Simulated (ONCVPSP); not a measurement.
# Pseudopotential generation for copper: ONCV, PBE

Task: generate the file, and judge it by its errors in other configurations, its logarithmic derivatives, its ghosts and its cutoff.

The numbers are computed with ONCVPSP 4.0.1.1 (patched build) (PBE, scalar-relativistic, spin-unpolarised reference atom).

## (1) The atom and the settings

The settings as typed:

```json
{
  "element": "copper (Cu, Z = 29)",
  "type": "optimised norm-conserving Vanderbilt (ONCV)",
  "frozen core": "[Ne]",
  "valence charge": "19",
  "reference configuration": "3s2 3p6 3d10 4s1",
  "partial waves": "3s+4s: rc 0.95 bohr, ncon 3, nbas 8, qcut 14 1/bohr, 2 projectors; 3p: rc 0.75 bohr, ncon 4, nbas 8, qcut 12.5 1/bohr, 2 projectors, debl 0.8 Ha; 3d: rc 1.15 bohr, ncon 4, nbas 9, qcut 16.5 1/bohr, 2 projectors, debl 2 Ha",
  "local potential": "polynomial inside 0.60 bohr (lpopt 5, dvloc0 6 Ha)",
  "core correction": "not asked for"
}
```

## (2) The generation run

Cu.dat

```
# ATOM AND REFERENCE CONFIGURATION
# atsym  z   nc   nv     iexc    psfile
  Cu 29.00    3    4        4      upf
#
#   n    l    f
    1    0    2.00
    2    0    2.00
    2    1    6.00
    3    0    2.00
    3    1    6.00
    3    2   10.00
    4    0    1.00
#
# PSEUDOPOTENTIAL AND OPTIMIZATION
# lmax
    2
#
#   l,   rc,      ep,       ncon, nbas, qcut
    0    0.95    0.00    3    8   14.00
    1    0.75    0.00    4    8   12.50
    2    1.15    0.00    4    9   16.50
#
# LOCAL POTENTIAL
# lloc, lpopt,  rc(5),   dvloc0
    4    5    0.60    6.00
#
# VANDERBILT-KLEINMAN-BYLANDER PROJECTORs
# l, nproj, debl
    0    2    3.50
    1    2    0.80
    2    2    2.00
#
# MODEL CORE CHARGE
# icmod, fcfact, rcfact
    0    0.00    0.00
#
# LOG DERIVATIVE ANALYSIS
# epsh1, epsh2, depsh
   -6.00    5.00    0.04
#
# OUTPUT GRID
# rlmax, drl
    6.00    0.01
#
# TEST CONFIGURATIONS
# ncnf
    4
# nvcnf
#   n    l    f
    4
    3    0    2.00
    3    1    6.00
    3    2   10.00
    4    0    0.00
#
    4
    3    0    2.00
    3    1    6.00
    3    2    9.00
    4    0    0.00
#
    4
    3    0    2.00
    3    1    6.00
    3    2    8.00
    4    0    0.00
#
    4
    3    0    2.00
    3    1    6.00
    3    2   10.00
    4    0    0.50
#
```

On the command line:

```
$ oncvpsp.x < Cu.dat > Cu.out
```

The output, Cu.out (without the consistency checks and plot data):

```text
ONCVPSP  (Optimized Norm-Conservinng Vanderbilt PSeudopotential)
scalar-relativistic version 4.0.1.1, modified

#   n    l    f        energy (Ha)
    1    0    2.00    -3.2527452E+02
    2    0    2.00    -3.9045224E+01
    2    1    6.00    -3.3698282E+01
    3    0    2.00    -4.2152924E+00
    3    1    6.00    -2.6512387E+00
    3    2   10.00    -1.8516466E-01
    4    0    1.00    -1.6941097E-01

Reference configufation results
  iterations    31
  all-electron total energy (Ha)   -1.65484922D+03

Begin loop to  construct optimized pseudo wave functions
and semi-local pseudopoentials for all angular momenta

Calculating optimized projector #   1

 for l=   0

    Fraction of norm inside rc  0.827054
    Optimizing pswf for qcut=  14.02 a_B^-1,  ecut=  98.23 Ha
    Residual kinetic energy error=  4.11D-07 Ha

    Energy error per electron        Cutoff
         Ha          eV             Ha
         0.01000     0.27211       52.52
         0.00100     0.02721       66.44
         0.00010     0.00272       77.81
         0.00001     0.00027       86.39

Calculating optimized projector #   2

 for l=   0

    Fraction of norm inside rc  0.022015
    Optimizing pswf for qcut=  14.02 a_B^-1,  ecut=  98.23 Ha
    Residual kinetic energy error=  5.14D-08 Ha

    Energy error per electron        Cutoff
         Ha          eV             Ha
         0.01000     0.27211       32.90
         0.00100     0.02721       52.33
         0.00010     0.00272       67.10
         0.00001     0.00027       78.84

WARNING wellstate: negative energy specified for n= 4 l=  1
WARNING scattering state with energy  0.25000000
WARNING will be used for the first projector

   Wellstate for l =  1  n =  4
     eigenvalue =   0.2500
     asymptotic potential =   0.7500
     half-point radius =  3.6253

Calculating optimized projector #   1

 for l=   1

    Fraction of norm inside rc  0.561311
    Optimizing pswf for qcut=  12.52 a_B^-1,  ecut=  78.41 Ha
    Residual kinetic energy error=  4.58D-04 Ha

    Energy error per electron        Cutoff
         Ha          eV             Ha
         0.01000     0.27211       33.48
         0.00100     0.02721       67.95
         0.00010     0.00272      224.27
         0.00001     0.00027      364.83

Calculating optimized projector #   2

 for l=   1

    Fraction of norm inside rc  0.029806
    Optimizing pswf for qcut=  12.52 a_B^-1,  ecut=  78.41 Ha
    Residual kinetic energy error=  3.83D-05 Ha

    Energy error per electron        Cutoff
         Ha          eV             Ha
         0.01000     0.27211       24.46
         0.00100     0.02721       34.19
         0.00010     0.00272       67.08
         0.00001     0.00027      134.38

   Wellstate for l =  2  n =  5
     eigenvalue =   1.8148
     asymptotic potential =   2.3148
     half-point radius =  3.8206

Calculating optimized projector #   1

 for l=   2

    Fraction of norm inside rc  0.681080
    Optimizing pswf for qcut=  16.49 a_B^-1,  ecut= 135.92 Ha
    Residual kinetic energy error=  1.57D-05 Ha

    Energy error per electron        Cutoff
         Ha          eV             Ha
         0.01000     0.27211       73.01
         0.00100     0.02721       88.40
         0.00010     0.00272      101.76
         0.00001     0.00027      331.03

Calculating optimized projector #   2

 for l=   2

    Fraction of norm inside rc  0.055109
    Optimizing pswf for qcut=  16.49 a_B^-1,  ecut= 135.92 Ha
    Residual kinetic energy error=  5.76D-09 Ha

    Energy error per electron        Cutoff
         Ha          eV             Ha
         0.01000     0.27211       63.96
         0.00100     0.02721       82.37
         0.00010     0.00272       97.52
         0.00001     0.00027      109.84

Construct Vanderbilt / Kleinmman-Bylander projectors

B matrix Hermiticity error, ll=   0
   1   2    4.4387E-04

  Orthonormal projector coefficients  2.9860E+01  3.3669E+00

B matrix Hermiticity error, ll=   1
   1   2    3.5256E-04

  Orthonormal projector coefficients  1.3372E+01  2.8400E+00

B matrix Hermiticity error, ll=   2
   1   2   -2.0290E-04

  Orthonormal projector coefficients -8.9669E+00 -3.0378E+00

Pseudoatom total energy -195.215787

Diagnostic tests using Vanderbilt-Kleinman-Bylander pseudopotentials
  1 or more projectors used as specified by nproj input data

   l    rcore       rmatch      e in        delta e   norm test  slope test

   0   0.9503571   0.9792120  -4.2152924  -0.0000088   1.0002327   1.0002527
   0   0.9503571   0.9792120  -0.1694110   0.0000092   1.0001168   1.0000968

   1   0.7526024   0.7754530  -2.6512387  -0.0000818   1.0002237   1.0003179
   1   0.7526024   0.7754530   0.2500000   0.0000474   1.0005193   1.0005193

   2   1.1508592   1.1858018  -0.1851647  -0.0000052   1.0001308   1.0001352
   2   1.1508592   1.1858018   1.8148353   0.0000037   1.0003439   1.0003439

 Testing for bound ghosts
   n   l    E NL Schr. Eq   E Basis Diag.   E Cutoff

   1   0       -4.215301       -4.215200    291.08
   2   0       -0.169402        0.379601    291.08

   2   1       -2.651321       -2.642232    532.94

   3   2       -0.185170       -0.172763    334.53

 Testing for highly-localized positive-energy ghosts
       l    <radius>/rc     E Basis Diag.   E Cutoff

       0        0.876048       26.636377    291.08  WARNING - GHOST(+)

Test configuration 0

   n   l     f        eae           eps        diff
   1   0  2.0000 -325.27451999
   2   0  2.0000  -39.04522397
   2   1  6.0000  -33.69828223
   3   0  2.0000   -4.21529237   -4.21530114   -8.77D-06
   3   1  6.0000   -2.65123870   -2.65132052   -8.18D-05
   3   2 10.0000   -0.18516466   -0.18516990   -5.23D-06
   4   0  1.0000   -0.16941097   -0.16940180    9.17D-06

    Total energies and differences
      AE_ref= -1.65484922D+03  AE_tst= -1.65484922D+03  dif=  0.00D+00
      PS_ref= -1.95215787D+02  PS_tst= -1.95215787D+02  dif=  7.79D-12
      PSP excitation error= -7.79D-12

Test configuration 1

   n   l     f        eae           eps        diff
   1   0  2.0000 -325.59186900
   2   0  2.0000  -39.35290449
   2   1  6.0000  -34.00678728
   3   0  2.0000   -4.53200588   -4.53156969    4.36D-04
   3   1  6.0000   -2.96913099   -2.96874438    3.87D-04
   3   2 10.0000   -0.50194273   -0.50197346   -3.07D-05

    Total energies and differences
      AE_ref= -1.65484922D+03  AE_tst= -1.65454971D+03  dif=  3.00D-01
      PS_ref= -1.95215787D+02  PS_tst= -1.94916367D+02  dif=  2.99D-01
      PSP excitation error=  9.36D-05

Test configuration 2

   n   l     f        eae           eps        diff
   1   0  2.0000 -326.21755518
   2   0  2.0000  -39.99094519
   2   1  6.0000  -34.64342349
   3   0  2.0000   -5.15541721   -5.15546580   -4.86D-05
   3   1  6.0000   -3.58743895   -3.58758569   -1.47D-04
   3   2  9.0000   -1.08881248   -1.08881000    2.48D-06

    Total energies and differences
      AE_ref= -1.65484922D+03  AE_tst= -1.65376575D+03  dif=  1.08D+00
      PS_ref= -1.95215787D+02  PS_tst= -1.94132311D+02  dif=  1.08D+00
      PSP excitation error= -6.97D-06

Test configuration 3

psatom: WARNING lschvkbb convergence error n,l,iter=   3   2   3
ea(ii),et,emin,emax -1.851699E-01 -2.036869E-01 -2.036869E-01 -2.036869E-01
run_config: WARNING for fully non-local PS atom, stg. 1
 WARNING no output for configuration 4

Test configuration 4

   n   l     f        eae           eps        diff
   1   0  2.0000 -325.42463590
   2   0  2.0000  -39.19106666
   2   1  6.0000  -33.84449351
   3   0  2.0000   -4.36527124   -4.36507680    1.94D-04
   3   1  6.0000   -2.80180085   -2.80166962    1.31D-04
   3   2 10.0000   -0.33555824   -0.33557228   -1.40D-05
   4   0  0.5000   -0.29759291   -0.29753914    5.38D-05

    Total energies and differences
      AE_ref= -1.65484922D+03  AE_tst= -1.65473295D+03  dif=  1.16D-01
      PS_ref= -1.95215787D+02  PS_tst= -1.95099574D+02  dif=  1.16D-01
      PSP excitation error=  6.28D-05
```

Run time: 4.5 s. Hardware: 1 thread of Neoverse-V1, shared host.

The projector energies used in the p channel were -2.651, 0.250 Ha; the program set a typed value aside.

All-electron and pseudo partial waves u(r) = r·R(r), from the program's wave files:

```
r (bohr)    3p AE   3p PS    3s AE   3s PS
   0.057  -0.3869  0.0277   0.1408  0.0722
   0.115  -0.6500  0.1089  -0.5328  0.1617
   0.172  -0.5380  0.2329  -0.6969  0.2765
   0.230  -0.2049  0.3931  -0.4392  0.4238
   0.288   0.1912  0.5736   0.0003  0.5960
   0.345   0.5488  0.7534   0.4399  0.7760
   0.402   0.8348  0.9183   0.8050  0.9490
   0.460   1.0422  1.0584   1.0725  1.1003
   0.518   1.1702  1.1621   1.2358  1.2118
   0.575   1.2317  1.2228   1.3109  1.2749
   0.632   1.2438  1.2403   1.3211  1.2914
   0.690   1.2188  1.2182   1.2836  1.2653
   0.747   1.1692  1.1690   1.2157  1.2069
   0.805   1.1025  1.1023   1.1279  1.1247
   0.862   1.0278  1.0276   1.0322  1.0314
   0.920   0.9475  0.9473   0.9321  0.9318
   0.977   0.8680  0.8678   0.8354  0.8352
   1.035   0.7890  0.7888   0.7416  0.7414
   1.092   0.7147  0.7145   0.6557  0.6555
   1.150   0.6436  0.6434   0.5754  0.5753
   1.208   0.5775  0.5774   0.5029  0.5028
   1.265   0.5177  0.5176   0.4390  0.4388
   1.322   0.4630  0.4629   0.3820  0.3820
   1.380   0.4124  0.4123   0.3308  0.3307
   1.438   0.3667  0.3666   0.2858  0.2857
   1.495   0.3262  0.3261   0.2470  0.2470
```

## (3) Transferability, from the output's test configurations

1 test gave no usable energy difference (3s2 3p6 3d8 4s0).

Excitation and ionisation energies from 3s2 3p6 3d10 4s1, with the error of the potential.

```tsv
valence configuration	charge	ΔE all-electron (eV)	error AE − PS (meV)
3s2 3p6 3d10 4s0	+1	8.150	+2.5
3s2 3p6 3d9 4s0	+2	29.483	-0.2
3s2 3p6 3d10 4s0.5	+0.5	3.164	+1.7
```

## (4) Logarithmic derivatives

Taken from the files of the generation run. The phase is arctan(r·R′/R) of the radial function R, unwrapped, with energies in Ha. A pole is an energy at which the radial function vanishes at the test radius. The pseudo phase is shifted by a multiple of π to meet the all-electron one at the reference energy. Levels narrower than the energy grid can be missing from the poles. The last column is the largest difference on the grid between −0.5 and +0.5 Ha.

| channel | radius (bohr) | reference (Ha) | poles AE | poles PS | window around the reference with phases within 0.05 rad (Ha) | largest difference near zero (rad) |
| --- | --- | --- | --- | --- | --- | --- |
| s | 0.96 | -0.17 | -1.53 | -1.53 | the whole range | 0.000 |
| p | 0.76 | -2.65 | none | none | the whole range | 0.000 |
| d | 1.16 | -0.19 | 1.10 | 1.10 | the whole range | 0.000 |

Phases (rad) along the scan:

```
E (Ha)    s AE    s PS    p AE    p PS
 -5.96  -0.422  -0.422  -0.083  -0.083
 -5.40  -0.797  -0.797  -0.297  -0.297
 -4.84  -1.054  -1.054  -0.499  -0.499
 -4.28  -1.221  -1.221  -0.679  -0.679
 -3.72  -1.336  -1.336  -0.830  -0.830
 -3.16  -1.418  -1.418  -0.953  -0.953
 -2.60  -1.481  -1.481  -1.054  -1.054
 -2.04  -1.532  -1.532  -1.136  -1.136
 -1.48  -1.574  -1.574  -1.204  -1.204
 -0.92  -1.611  -1.611  -1.261  -1.261
 -0.36  -1.644  -1.644  -1.309  -1.309
  0.20  -1.675  -1.675  -1.351  -1.351
  0.76  -1.706  -1.706  -1.387  -1.387
  1.32  -1.736  -1.736  -1.418  -1.418
  1.88  -1.767  -1.767  -1.446  -1.446
  2.44  -1.800  -1.800  -1.472  -1.472
  3.00  -1.836  -1.836  -1.495  -1.495
  3.56  -1.877  -1.877  -1.516  -1.516
  4.12  -1.923  -1.924  -1.536  -1.536
  4.68  -1.980  -1.980  -1.555  -1.555
```

## (5) Plane-wave cutoff and ghosts

Read off the output, the cutoffs (Ha) at which the residual kinetic energy of the hardest occupied pseudo-wave falls to 1 and 0.1 mHa per electron: 88 Ha and 224 Ha.

The program's own ghost test: no bound ghost flagged; GHOST(+) flagged for s at 724.8 eV.

Cutoff (Ha) at which the first wave of each channel reaches a given error (Ha per electron):

```
  error     s      p      d
1.0e-02  52.5   33.5   73.0
3.2e-03  60.0   39.7   81.2
1.0e-03  66.4   68.0   88.4
3.2e-04  72.8   88.1   95.1
1.0e-04  77.8  224.3  101.8
3.2e-05  82.3  334.5  110.4
1.0e-05  86.4  364.8  331.0
```

## (6) Outcome

| quantity | value |
| --- | --- |
| cutoffs for 1 and 0.1 mHa per electron, occupied waves | 88 Ha and 224 Ha |
| bound ghosts | none found |
| GHOST(+) flags | s at 725 eV |
| largest test error (AE − PS) | +2.5 meV, for 3s2 3p6 3d10 4s0 (1 test unsolved) |
| largest phase difference near zero energy, channels read | 0.000 rad |
| projector energies reset by the program | p: -2.651, 0.250 Ha |

In words: The worst unpolarised test, 3s2 3p6 3d10 4s0, is off by 2.5 meV on 8.2 eV; by total energies transferability rates as very good where solved. Of the tests 1 gave no usable energy difference, which is a warning in itself. The potential is very hard: the looser tolerance needs 88 Ha. The tighter tolerance needs 224 Ha, and converged work needs a cutoff nearer that. At the looser tolerance the 3d wave is the slowest; 3p needs 68 Ha. No bound ghost shows below the valence levels. Near zero energy the phases of the channels with partial waves agree within 0.001 rad. The program also flags highly localised states, GHOST(+) (s). All of this concerns the isolated atom, not yet a solid.
